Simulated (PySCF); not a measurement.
# C2H6SSi: core binding energies at several levels of theory, part 2 of 3

PySCF 2.14.0. Atoms count from 0.

## (6) Core-electron binding energies: PBE, X2C

What the job is given:

```
{"job": {"kind": "xps", "xc": "PBE"}, "charge": 0, "multiplicity": 1}
C      1.525635    -0.553566    -0.098049
C      1.229323     0.711410    -0.407635
S     -0.327685     1.534079    -0.391304
Si    -1.686412     0.008284     0.278112
H      2.559552    -0.899795    -0.164890
H      0.780574    -1.285732     0.225744
H      2.021265     1.397899    -0.726462
H     -1.717673    -1.150108    -0.663342
H     -1.325781    -0.482878     1.641024
H     -3.007229     0.696081     0.301237
```

Method: delta-SCF UKS PBE, pcX-2 on the ionised atom, pcseg-1 elsewhere, spin-free X2C.

Output:

```text
ground state, core basis on atom 0 (C), 125 functions
  cycle   1  E = -768.55060951  |g| = 3.76e-01
  cycle   2  E = -768.49237250  |g| = 5.73e-01
  cycle   3  E = -768.58600723  |g| = 1.21e-01
  cycle   4  E = -768.59012764  |g| = 5.11e-02
  cycle   5  E = -768.59087517  |g| = 1.75e-02
  cycle   6  E = -768.59096292  |g| = 4.59e-03
  cycle   7  E = -768.59097097  |g| = 9.89e-04
  cycle   8  E = -768.59096801  |g| = 2.16e-04
  E(ground) = -768.59096414 Eh
hole in C 1s of atom 0
  cycle   1  E = -757.37826098  |g| = 1.52e+00
  cycle   2  E = -755.69303450  |g| = 2.28e+00
  cycle   3  E = -757.70382668  |g| = 6.19e-01
  cycle   4  E = -757.68720599  |g| = 6.66e-01
  cycle   5  E = -757.95656069  |g| = 6.45e-02
  cycle   6  E = -757.95748644  |g| = 4.58e-02
  cycle   7  E = -757.95865709  |g| = 1.30e-02
  cycle   8  E = -757.95878663  |g| = 1.94e-03
  cycle   9  E = -757.95878856  |g| = 5.37e-04
  cycle  10  E = -757.95878813  |g| = 2.75e-04
  E(ion) = -757.95883551 Eh   <S^2> = 0.7674   hole on atom = 1.000   binding energy = 289.315 eV
ground state, core basis on atom 1 (C), 125 functions
  cycle   1  E = -768.59154949  |g| = 7.45e-02
  cycle   2  E = -768.59077790  |g| = 5.85e-02
  cycle   3  E = -768.59039656  |g| = 6.89e-02
  cycle   4  E = -768.59166898  |g| = 9.05e-03
  cycle   5  E = -768.59169622  |g| = 8.79e-04
  cycle   6  E = -768.59169718  |g| = 2.11e-04
  E(ground) = -768.59175480 Eh
hole in C 1s of atom 1
  cycle   1  E = -757.34110941  |g| = 1.53e+00
  cycle   2  E = -754.93112027  |g| = 2.55e+00
  cycle   3  E = -757.73043738  |g| = 4.92e-01
  cycle   4  E = -757.39894124  |g| = 8.57e-01
  cycle   5  E = -757.88037243  |g| = 2.27e-01
  cycle   6  E = -757.91596667  |g| = 6.16e-02
  cycle   7  E = -757.91838724  |g| = 1.42e-02
  cycle   8  E = -757.91853293  |g| = 5.03e-03
  cycle   9  E = -757.91855399  |g| = 1.87e-03
  cycle  10  E = -757.91855798  |g| = 9.48e-04
  cycle  11  E = -757.91855935  |g| = 4.56e-04
  E(ion) = -757.91862928 Eh   <S^2> = 0.7757   hole on atom = 1.000   binding energy = 290.431 eV
ground state, core basis on atom 2 (S), 136 functions
  cycle   1  E = -768.72692324  |g| = 3.54e-01
  cycle   2  E = -768.72693787  |g| = 4.86e-02
  cycle   3  E = -768.72667252  |g| = 4.94e-02
  cycle   4  E = -768.72715410  |g| = 1.48e-02
  cycle   5  E = -768.72721771  |g| = 3.38e-03
  cycle   6  E = -768.72722135  |g| = 8.74e-04
  cycle   7  E = -768.72722203  |g| = 3.13e-04
  E(ground) = -768.72754723 Eh
hole in S 1s of atom 2
  cycle   1  E = -676.62693497  |g| = 5.17e+00
  cycle   2  E = -676.02950179  |g| = 2.70e+00
  cycle   3  E = -675.42999763  |g| = 1.91e+00
  cycle   4  E = -677.68662927  |g| = 4.99e-01
  cycle   5  E = -677.77884549  |g| = 3.56e-01
  cycle   6  E = -677.84150788  |g| = 1.09e-01
  cycle   7  E = -677.84496972  |g| = 7.01e-02
  cycle   8  E = -677.84766724  |g| = 4.63e-03
  cycle   9  E = -677.84767720  |g| = 2.42e-03
  cycle  10  E = -677.84768180  |g| = 3.68e-04
  E(ion) = -677.84799937 Eh   <S^2> = 0.7512   hole on atom = 1.000   binding energy = 2472.958 eV
hole in S 2p of atom 2
  cycle   1  E = -762.08803520  |g| = 1.53e+00
  cycle   2  E = -761.36513312  |g| = 1.71e+00
  cycle   3  E = -762.23117562  |g| = 6.82e-01
  cycle   4  E = -762.46116459  |g| = 3.48e-01
  cycle   5  E = -762.51761087  |g| = 1.46e-01
  cycle   6  E = -762.52834894  |g| = 3.98e-02
  cycle   7  E = -762.52923936  |g| = 3.54e-03
  cycle   8  E = -762.52924699  |g| = 6.57e-04
  cycle   9  E = -762.52924663  |g| = 2.73e-04
  E(ion) = -762.52958135 Eh   <S^2> = 0.7514   hole on atom = 1.001   binding energy = 168.655 eV
  2p3/2 = 168.355 eV   2p1/2 = 169.593 eV
ground state, core basis on atom 3 (Si), 136 functions
  cycle   1  E = -768.65553458  |g| = 2.67e-01
  cycle   2  E = -768.65539393  |g| = 4.73e-02
  cycle   3  E = -768.65441612  |g| = 6.97e-02
  cycle   4  E = -768.65556970  |g| = 2.63e-02
  cycle   5  E = -768.65575230  |g| = 4.54e-03
  cycle   6  E = -768.65575857  |g| = 6.18e-04
  cycle   7  E = -768.65575887  |g| = 2.66e-04
  E(ground) = -768.65586919 Eh
hole in Si 1s of atom 3
  cycle   1  E = -699.80739670  |g| = 4.42e+00
  cycle   2  E = -698.82496608  |g| = 2.64e+00
  cycle   3  E = -697.22358270  |g| = 1.84e+00
  cycle   4  E = -698.87480274  |g| = 1.31e+00
  cycle   5  E = -700.80509384  |g| = 3.85e-01
  cycle   6  E = -700.83783285  |g| = 2.83e-01
  cycle   7  E = -700.88269525  |g| = 1.53e-01
  cycle   8  E = -700.89527915  |g| = 7.85e-02
  cycle   9  E = -700.89824460  |g| = 2.87e-02
  cycle  10  E = -700.89880606  |g| = 7.29e-03
  cycle  11  E = -700.89883843  |g| = 1.20e-03
  cycle  12  E = -700.89884099  |g| = 2.60e-04
  E(ion) = -700.89891723 Eh   <S^2> = 0.7516   hole on atom = 1.000   binding energy = 1843.761 eV
hole in Si 2p of atom 3
  cycle   1  E = -764.39335357  |g| = 1.23e+00
  cycle   2  E = -763.63759909  |g| = 1.53e+00
  cycle   3  E = -764.55229379  |g| = 4.77e-01
  cycle   4  E = -764.70330197  |g| = 2.00e-01
  cycle   5  E = -764.71019072  |g| = 1.78e-01
  cycle   6  E = -764.72809864  |g| = 2.93e-02
  cycle   7  E = -764.72856411  |g| = 7.62e-03
  cycle   8  E = -764.72859469  |g| = 3.36e-03
  cycle   9  E = -764.72860160  |g| = 8.64e-04
  cycle  10  E = -764.72860302  |g| = 1.57e-04
  E(ion) = -764.72866056 Eh   <S^2> = 0.7523   hole on atom = 1.002   binding energy = 106.865 eV
  2p3/2 = 106.612 eV   2p1/2 = 107.237 eV
```

It took 13 s on 1 thread of Arm Neoverse V2, shared host; peak memory 0.52 GiB.

Binding energies by hole, beside the orbital energy of the ground state; the difference holds orbital relaxation and, for a density functional, its self-interaction error:

```csv
hole,stands for,environment,ΔSCF (eV; 2p as the shell's mean),−ε (eV),⟨S²⟩
C1s on C0,C0,terminal =CH2 carbon,289.31,269.2,0.767
C1s on C1,C1,alkene CH,290.43,270.3,0.776
S1s on S2,S2,"sulfur bonded to C, Si",2472.96,2403.2,0.751
S2p on S2,S2,"sulfur bonded to C, Si",168.77,155.0,0.751
Si1s on Si3,Si3,"silicon bonded to S, 3 H",1843.76,1784.1,0.752
Si2p on Si3,Si3,"silicon bonded to S, 3 H",106.82,94.7,0.752
```

With the spin-orbit splitting: S2 2p3/2 168.36, 2p1/2 169.59 eV; Si3 2p3/2 106.61, 2p1/2 107.24 eV. The table gives each 2p level as the mean over the whole 2p shell (two parts 2p3/2, one part 2p1/2), which differs a little from the single hole in the log.

## (7) Core-electron binding energies: HF, X2C

Same as in step 6 but for these lines:

```diff
@@ -1,2 +1,2 @@
-{"job": {"kind": "xps", "xc": "PBE"}, "charge": 0, "multiplicity": 1}
+{"job": {"kind": "xps", "xc": "HF"}, "charge": 0, "multiplicity": 1}
 C      1.525635    -0.553566    -0.098049
```

With the program's defaults for keys left out, this is: delta-SCF UKS HF, pcX-2 on the ionised atom, pcseg-1 elsewhere, spin-free X2C.

Output:

```text
ground state, core basis on atom 0 (C), 125 functions
  cycle   1  E = -767.12222351  |g| = 3.69e-01
  cycle   2  E = -767.17400852  |g| = 1.45e-01
  cycle   3  E = -767.18055038  |g| = 5.23e-02
  cycle   4  E = -767.18172744  |g| = 1.28e-02
  cycle   5  E = -767.18180010  |g| = 3.67e-03
  cycle   6  E = -767.18181122  |g| = 1.66e-03
  cycle   7  E = -767.18181305  |g| = 4.26e-04
  E(ground) = -767.18181305 Eh
hole in C 1s of atom 0
  cycle   1  E = -755.93605331  |g| = 1.49e+00
  cycle   2  E = -756.24572484  |g| = 8.80e-01
  cycle   3  E = -756.51024219  |g| = 1.19e-01
  cycle   4  E = -756.51820924  |g| = 3.10e-02
  cycle   5  E = -756.51944775  |g| = 1.89e-02
  cycle   6  E = -756.52041041  |g| = 1.07e-02
  cycle   7  E = -756.52086470  |g| = 7.06e-03
  cycle   8  E = -756.52117248  |g| = 2.99e-03
  cycle   9  E = -756.52123274  |g| = 1.28e-03
  cycle  10  E = -756.52123811  |g| = 6.61e-04
  cycle  11  E = -756.52123928  |g| = 2.31e-04
  E(ion) = -756.52123928 Eh   <S^2> = 0.8477   hole on atom = 1.000   binding energy = 290.089 eV
ground state, core basis on atom 1 (C), 125 functions
  cycle   1  E = -767.18408197  |g| = 2.79e-02
  cycle   2  E = -767.18416734  |g| = 6.56e-03
  cycle   3  E = -767.18417594  |g| = 3.80e-03
  cycle   4  E = -767.18417941  |g| = 3.63e-04
  E(ground) = -767.18417941 Eh
hole in C 1s of atom 1
  cycle   1  E = -755.89928835  |g| = 1.50e+00
  cycle   2  E = -756.14790275  |g| = 9.73e-01
  cycle   3  E = -756.47069779  |g| = 1.44e-01
  cycle   4  E = -756.48151355  |g| = 4.02e-02
  cycle   5  E = -756.48317589  |g| = 2.49e-02
  cycle   6  E = -756.48499555  |g| = 2.01e-02
  cycle   7  E = -756.48712024  |g| = 1.74e-02
  cycle   8  E = -756.48938255  |g| = 1.39e-02
  cycle   9  E = -756.49161970  |g| = 5.37e-03
  cycle  10  E = -756.49156324  |g| = 3.94e-03
  cycle  11  E = -756.49166370  |g| = 1.26e-03
  cycle  12  E = -756.49166711  |g| = 4.19e-04
  E(ion) = -756.49166711 Eh   <S^2> = 1.1156   hole on atom = 1.000   binding energy = 290.958 eV
ground state, core basis on atom 2 (S), 136 functions
  cycle   1  E = -767.31817859  |g| = 9.91e-02
  cycle   2  E = -767.31841203  |g| = 1.01e-02
  cycle   3  E = -767.31842857  |g| = 3.89e-03
  cycle   4  E = -767.31843239  |g| = 1.13e-03
  cycle   5  E = -767.31843306  |g| = 4.33e-04
  E(ground) = -767.31843306 Eh
hole in S 1s of atom 2
  cycle   1  E = -675.07355466  |g| = 5.05e+00
  cycle   2  E = -676.10080015  |g| = 1.15e+00
  cycle   3  E = -676.25209197  |g| = 1.46e-01
  cycle   4  E = -676.25916749  |g| = 3.63e-02
  cycle   5  E = -676.25978708  |g| = 7.14e-03
  cycle   6  E = -676.25983099  |g| = 3.48e-03
  cycle   7  E = -676.25984373  |g| = 1.46e-03
  cycle   8  E = -676.25984781  |g| = 7.14e-04
  cycle   9  E = -676.25984896  |g| = 2.81e-04
  E(ion) = -676.25984896 Eh   <S^2> = 0.7538   hole on atom = 1.000   binding energy = 2477.830 eV
hole in S 2p of atom 2
  cycle   1  E = -760.67872420  |g| = 1.49e+00
  cycle   2  E = -761.03689275  |g| = 5.60e-01
  cycle   3  E = -761.10657408  |g| = 4.73e-02
  cycle   4  E = -761.10788696  |g| = 2.36e-02
  cycle   5  E = -761.10823363  |g| = 7.77e-03
  cycle   6  E = -761.10833371  |g| = 4.65e-03
  cycle   7  E = -761.10837524  |g| = 2.15e-03
  cycle   8  E = -761.10838818  |g| = 1.16e-03
  cycle   9  E = -761.10839306  |g| = 9.10e-04
  cycle  10  E = -761.10839700  |g| = 8.64e-04
  cycle  11  E = -761.10840048  |g| = 8.57e-04
  cycle  12  E = -761.10840582  |g| = 8.53e-04
  cycle  13  E = -761.10842101  |g| = 8.43e-04
  cycle  14  E = -761.10848011  |g| = 7.80e-04
  cycle  15  E = -761.10852711  |g| = 6.18e-04
  cycle  16  E = -761.10852391  |g| = 8.61e-04
  cycle  17  E = -761.10851784  |g| = 1.51e-03
  cycle  18  E = -761.10854031  |g| = 5.40e-04
  cycle  19  E = -761.10854932  |g| = 9.13e-05
  E(ion) = -761.10854932 Eh   <S^2> = 0.8040   hole on atom = 1.001   binding energy = 168.980 eV
  2p3/2 = 168.565 eV   2p1/2 = 169.749 eV
ground state, core basis on atom 3 (Si), 136 functions
  cycle   1  E = -767.24795415  |g| = 7.26e-02
  cycle   2  E = -767.24814980  |g| = 7.66e-03
  cycle   3  E = -767.24816337  |g| = 2.85e-03
  cycle   4  E = -767.24816607  |g| = 1.03e-03
  cycle   5  E = -767.24816660  |g| = 3.30e-04
  E(ground) = -767.24816660 Eh
hole in Si 1s of atom 3
  cycle   1  E = -698.27701325  |g| = 4.32e+00
  cycle   2  E = -699.21087344  |g| = 1.03e+00
  cycle   3  E = -699.32664414  |g| = 1.10e-01
  cycle   4  E = -699.33137453  |g| = 3.43e-02
  cycle   5  E = -699.33208581  |g| = 9.00e-03
  cycle   6  E = -699.33216470  |g| = 3.95e-03
  cycle   7  E = -699.33219733  |g| = 2.02e-03
  cycle   8  E = -699.33221027  |g| = 8.96e-04
  cycle   9  E = -699.33221321  |g| = 4.31e-04
  E(ion) = -699.33221321 Eh   <S^2> = 0.7555   hole on atom = 1.000   binding energy = 1848.087 eV
hole in Si 2p of atom 3
  cycle   1  E = -762.98991170  |g| = 1.20e+00
  cycle   2  E = -763.27186339  |g| = 4.20e-01
  cycle   3  E = -763.31218399  |g| = 4.45e-02
  cycle   4  E = -763.31338098  |g| = 2.03e-02
  cycle   5  E = -763.31373762  |g| = 8.70e-03
  cycle   6  E = -763.31385937  |g| = 4.99e-03
  cycle   7  E = -763.31393884  |g| = 2.41e-03
  cycle   8  E = -763.31396231  |g| = 1.00e-03
  cycle   9  E = -763.31396619  |g| = 3.84e-04
  E(ion) = -763.31396619 Eh   <S^2> = 0.7666   hole on atom = 1.002   binding energy = 107.055 eV
  2p3/2 = 106.844 eV   2p1/2 = 107.438 eV
```

Run time: 16 s. Hardware: 1 thread of Arm Neoverse V2, shared host; peak memory 0.59 GiB.

The holes in one table. −ε is the ground-state orbital energy:

```csv
hole,stands for,environment,ΔSCF (eV; 2p as the shell's mean),−ε (eV),⟨S²⟩
C1s on C0,C0,terminal =CH2 carbon,290.09,306.0,0.848
C1s on C1,C1,alkene CH,290.96 (doubtful),307.1,1.116
S1s on S2,S2,"sulfur bonded to C, Si",2477.83,2510.1,0.754
S2p on S2,S2,"sulfur bonded to C, Si",168.96,180.7,0.804
Si1s on Si3,Si3,"silicon bonded to S, 3 H",1848.09,1876.8,0.755
Si2p on Si3,Si3,"silicon bonded to S, 3 H",107.04,115.9,0.767
```

Doubtful: the ion did not converge, its hole moved, or its ⟨S²⟩ is well above 0.75.

With the spin-orbit splitting: S2 2p3/2 168.56, 2p1/2 169.75 eV; Si3 2p3/2 106.84, 2p1/2 107.44 eV. The table gives each 2p level as the mean over the whole 2p shell (two parts 2p3/2, one part 2p1/2), which differs a little from the single hole in the log.

## (8) Core holes by ΔSCF: SCAN, X2C

Same as in step 7 but for these lines:

```diff
@@ -1,2 +1,2 @@
-{"job": {"kind": "xps", "xc": "HF"}, "charge": 0, "multiplicity": 1}
+{"job": {"kind": "xps", "basis": "pcX-1"}, "charge": 0, "multiplicity": 1}
 C      1.525635    -0.553566    -0.098049
```

Method: delta-SCF UKS SCAN, pcX-1 on the ionised atom, pcseg-1 elsewhere, spin-free X2C.

Output:

```text
ground state, core basis on atom 0 (C), 104 functions
  cycle   1  E = -768.94025320  |g| = 3.30e-01
  cycle   2  E = -768.92176580  |g| = 4.11e-01
  cycle   3  E = -768.97016734  |g| = 6.82e-02
  cycle   4  E = -768.97125561  |g| = 3.88e-02
  cycle   5  E = -768.97170513  |g| = 1.27e-02
  cycle   6  E = -768.97175083  |g| = 3.44e-03
  cycle   7  E = -768.97175587  |g| = 1.09e-03
  cycle   8  E = -768.97175394  |g| = 2.16e-04
  E(ground) = -769.02116658 Eh
hole in C 1s of atom 0
  cycle   1  E = -757.72470280  |g| = 1.50e+00
  cycle   2  E = -756.50000009  |g| = 2.01e+00
  cycle   3  E = -758.07895317  |g| = 5.97e-01
  cycle   4  E = -758.16130161  |g| = 4.82e-01
  cycle   5  E = -758.30506868  |g| = 8.31e-02
  cycle   6  E = -758.30767948  |g| = 3.82e-02
  cycle   7  E = -758.30860590  |g| = 9.12e-03
  cycle   8  E = -758.30867760  |g| = 2.43e-03
  cycle   9  E = -758.30868813  |g| = 1.29e-03
  cycle  10  E = -758.30869189  |g| = 5.04e-04
  cycle  11  E = -758.30869364  |g| = 2.17e-04
  E(ion) = -758.35783303 Eh   <S^2> = 0.7803   hole on atom = 1.000   binding energy = 290.164 eV
ground state, core basis on atom 1 (C), 104 functions
  cycle   1  E = -768.97058898  |g| = 5.84e-02
  cycle   2  E = -768.96704247  |g| = 1.26e-01
  cycle   3  E = -768.97140596  |g| = 8.31e-03
  cycle   4  E = -768.97142382  |g| = 4.60e-03
  cycle   5  E = -768.97143155  |g| = 7.33e-04
  cycle   6  E = -768.97143464  |g| = 3.51e-04
  E(ground) = -769.02090997 Eh
hole in C 1s of atom 1
  cycle   1  E = -757.68286219  |g| = 1.51e+00
  cycle   2  E = -756.22895261  |g| = 2.16e+00
  cycle   3  E = -758.14873704  |g| = 4.34e-01
  cycle   4  E = -758.10330035  |g| = 4.71e-01
  cycle   5  E = -758.23499292  |g| = 2.16e-01
  cycle   6  E = -758.26514058  |g| = 3.03e-02
  cycle   7  E = -758.26592863  |g| = 1.36e-02
  cycle   8  E = -758.26621652  |g| = 8.43e-03
  cycle   9  E = -758.26643737  |g| = 6.53e-03
  cycle  10  E = -758.26663741  |g| = 4.86e-03
  cycle  11  E = -758.26666753  |g| = 1.66e-03
  cycle  12  E = -758.26667044  |g| = 8.25e-04
  cycle  13  E = -758.26667187  |g| = 1.88e-04
  E(ion) = -758.31621587 Eh   <S^2> = 0.8497   hole on atom = 1.000   binding energy = 291.290 eV
ground state, core basis on atom 2 (S), 116 functions
  cycle   1  E = -769.11631118  |g| = 2.63e-01
  cycle   2  E = -769.11544865  |g| = 7.42e-02
  cycle   3  E = -769.11316270  |g| = 1.19e-01
  cycle   4  E = -769.11687023  |g| = 1.54e-02
  cycle   5  E = -769.11693665  |g| = 6.31e-03
  cycle   6  E = -769.11694802  |g| = 1.28e-03
  cycle   7  E = -769.11694749  |g| = 1.59e-04
  E(ground) = -769.15078051 Eh
hole in S 1s of atom 2
  cycle   1  E = -676.87255179  |g| = 5.08e+00
  cycle   2  E = -676.97616476  |g| = 2.24e+00
  cycle   3  E = -676.99431707  |g| = 1.34e+00
  cycle   4  E = -677.97271134  |g| = 4.34e-01
  cycle   5  E = -678.05511684  |g| = 2.68e-01
  cycle   6  E = -678.09042311  |g| = 8.20e-02
  cycle   7  E = -678.09334551  |g| = 2.68e-02
  cycle   8  E = -678.09374666  |g| = 3.81e-03
  cycle   9  E = -678.09375348  |g| = 1.62e-03
  cycle  10  E = -678.09375560  |g| = 4.19e-04
  E(ion) = -678.11969288 Eh   <S^2> = 0.7514   hole on atom = 1.000   binding energy = 2477.082 eV
hole in S 2p of atom 2
  cycle   1  E = -762.42872808  |g| = 1.52e+00
  cycle   2  E = -762.18045979  |g| = 1.37e+00
  cycle   3  E = -762.70766908  |g| = 5.20e-01
  cycle   4  E = -762.84542152  |g| = 2.35e-01
  cycle   5  E = -762.87223893  |g| = 8.44e-02
  cycle   6  E = -762.87581597  |g| = 2.60e-02
  cycle   7  E = -762.87618889  |g| = 6.26e-03
  cycle   8  E = -762.87621345  |g| = 1.07e-03
  cycle   9  E = -762.87621515  |g| = 6.71e-04
  cycle  10  E = -762.87621701  |g| = 5.24e-04
  cycle  11  E = -762.87621844  |g| = 4.21e-04
  E(ion) = -762.91691671 Eh   <S^2> = 0.7536   hole on atom = 1.001   binding energy = 169.632 eV
  2p3/2 = 169.381 eV   2p1/2 = 170.622 eV
ground state, core basis on atom 3 (Si), 116 functions
  cycle   1  E = -769.06736292  |g| = 1.82e-01
  cycle   2  E = -769.06698089  |g| = 5.27e-02
  cycle   3  E = -769.06604093  |g| = 7.13e-02
  cycle   4  E = -769.06768243  |g| = 1.66e-02
  cycle   5  E = -769.06775067  |g| = 5.57e-03
  cycle   6  E = -769.06775761  |g| = 8.58e-04
  cycle   7  E = -769.06775671  |g| = 1.12e-04
  E(ground) = -769.07504247 Eh
hole in Si 1s of atom 3
  cycle   1  E = -700.11529359  |g| = 4.35e+00
  cycle   2  E = -699.90268053  |g| = 2.22e+00
  cycle   3  E = -700.50809303  |g| = 9.44e-01
  cycle   4  E = -701.06392341  |g| = 4.02e-01
  cycle   5  E = -701.13664205  |g| = 2.53e-01
  cycle   6  E = -701.17196390  |g| = 7.56e-02
  cycle   7  E = -701.17515819  |g| = 1.59e-02
  cycle   8  E = -701.17531063  |g| = 4.85e-03
  cycle   9  E = -701.17532317  |g| = 2.28e-03
  cycle  10  E = -701.17532540  |g| = 8.22e-04
  cycle  11  E = -701.17532647  |g| = 2.40e-04
  E(ion) = -701.19186908 Eh   <S^2> = 0.7525   hole on atom = 1.000   binding energy = 1847.195 eV
hole in Si 2p of atom 3
  cycle   1  E = -764.77106468  |g| = 1.23e+00
  cycle   2  E = -764.43650307  |g| = 1.21e+00
  cycle   3  E = -764.98174092  |g| = 3.86e-01
  cycle   4  E = -765.08110036  |g| = 1.54e-01
  cycle   5  E = -765.08840898  |g| = 1.15e-01
  cycle   6  E = -765.09619459  |g| = 1.45e-02
  cycle   7  E = -765.09631503  |g| = 3.65e-03
  cycle   8  E = -765.09632231  |g| = 1.30e-03
  cycle   9  E = -765.09632361  |g| = 5.28e-04
  cycle  10  E = -765.09632357  |g| = 3.12e-04
  E(ion) = -765.11572096 Eh   <S^2> = 0.7527   hole on atom = 1.002   binding energy = 107.739 eV
  2p3/2 = 107.493 eV   2p1/2 = 108.114 eV
```

It took 19 s on 1 thread of Arm Neoverse V2, shared host; peak memory 0.53 GiB.

Binding energies by hole, beside the orbital energy of the ground state; the difference holds orbital relaxation and, for a density functional, its self-interaction error:

```csv
hole,stands for,environment,ΔSCF (eV; 2p as the shell's mean),−ε (eV),⟨S²⟩
C1s on C0,C0,terminal =CH2 carbon,290.16,273.7,0.780
C1s on C1,C1,alkene CH,291.29,274.8,0.850
S1s on S2,S2,"sulfur bonded to C, Si",2477.08,2415.1,0.751
S2p on S2,S2,"sulfur bonded to C, Si",169.80,158.3,0.754
Si1s on Si3,Si3,"silicon bonded to S, 3 H",1847.20,1794.1,0.753
Si2p on Si3,Si3,"silicon bonded to S, 3 H",107.70,97.0,0.753
```

With the spin-orbit splitting: S2 2p3/2 169.38, 2p1/2 170.62 eV; Si3 2p3/2 107.49, 2p1/2 108.11 eV. The table gives each 2p level as the mean over the whole 2p shell (two parts 2p3/2, one part 2p1/2), which differs a little from the single hole in the log.

[end of part 2 of 3]
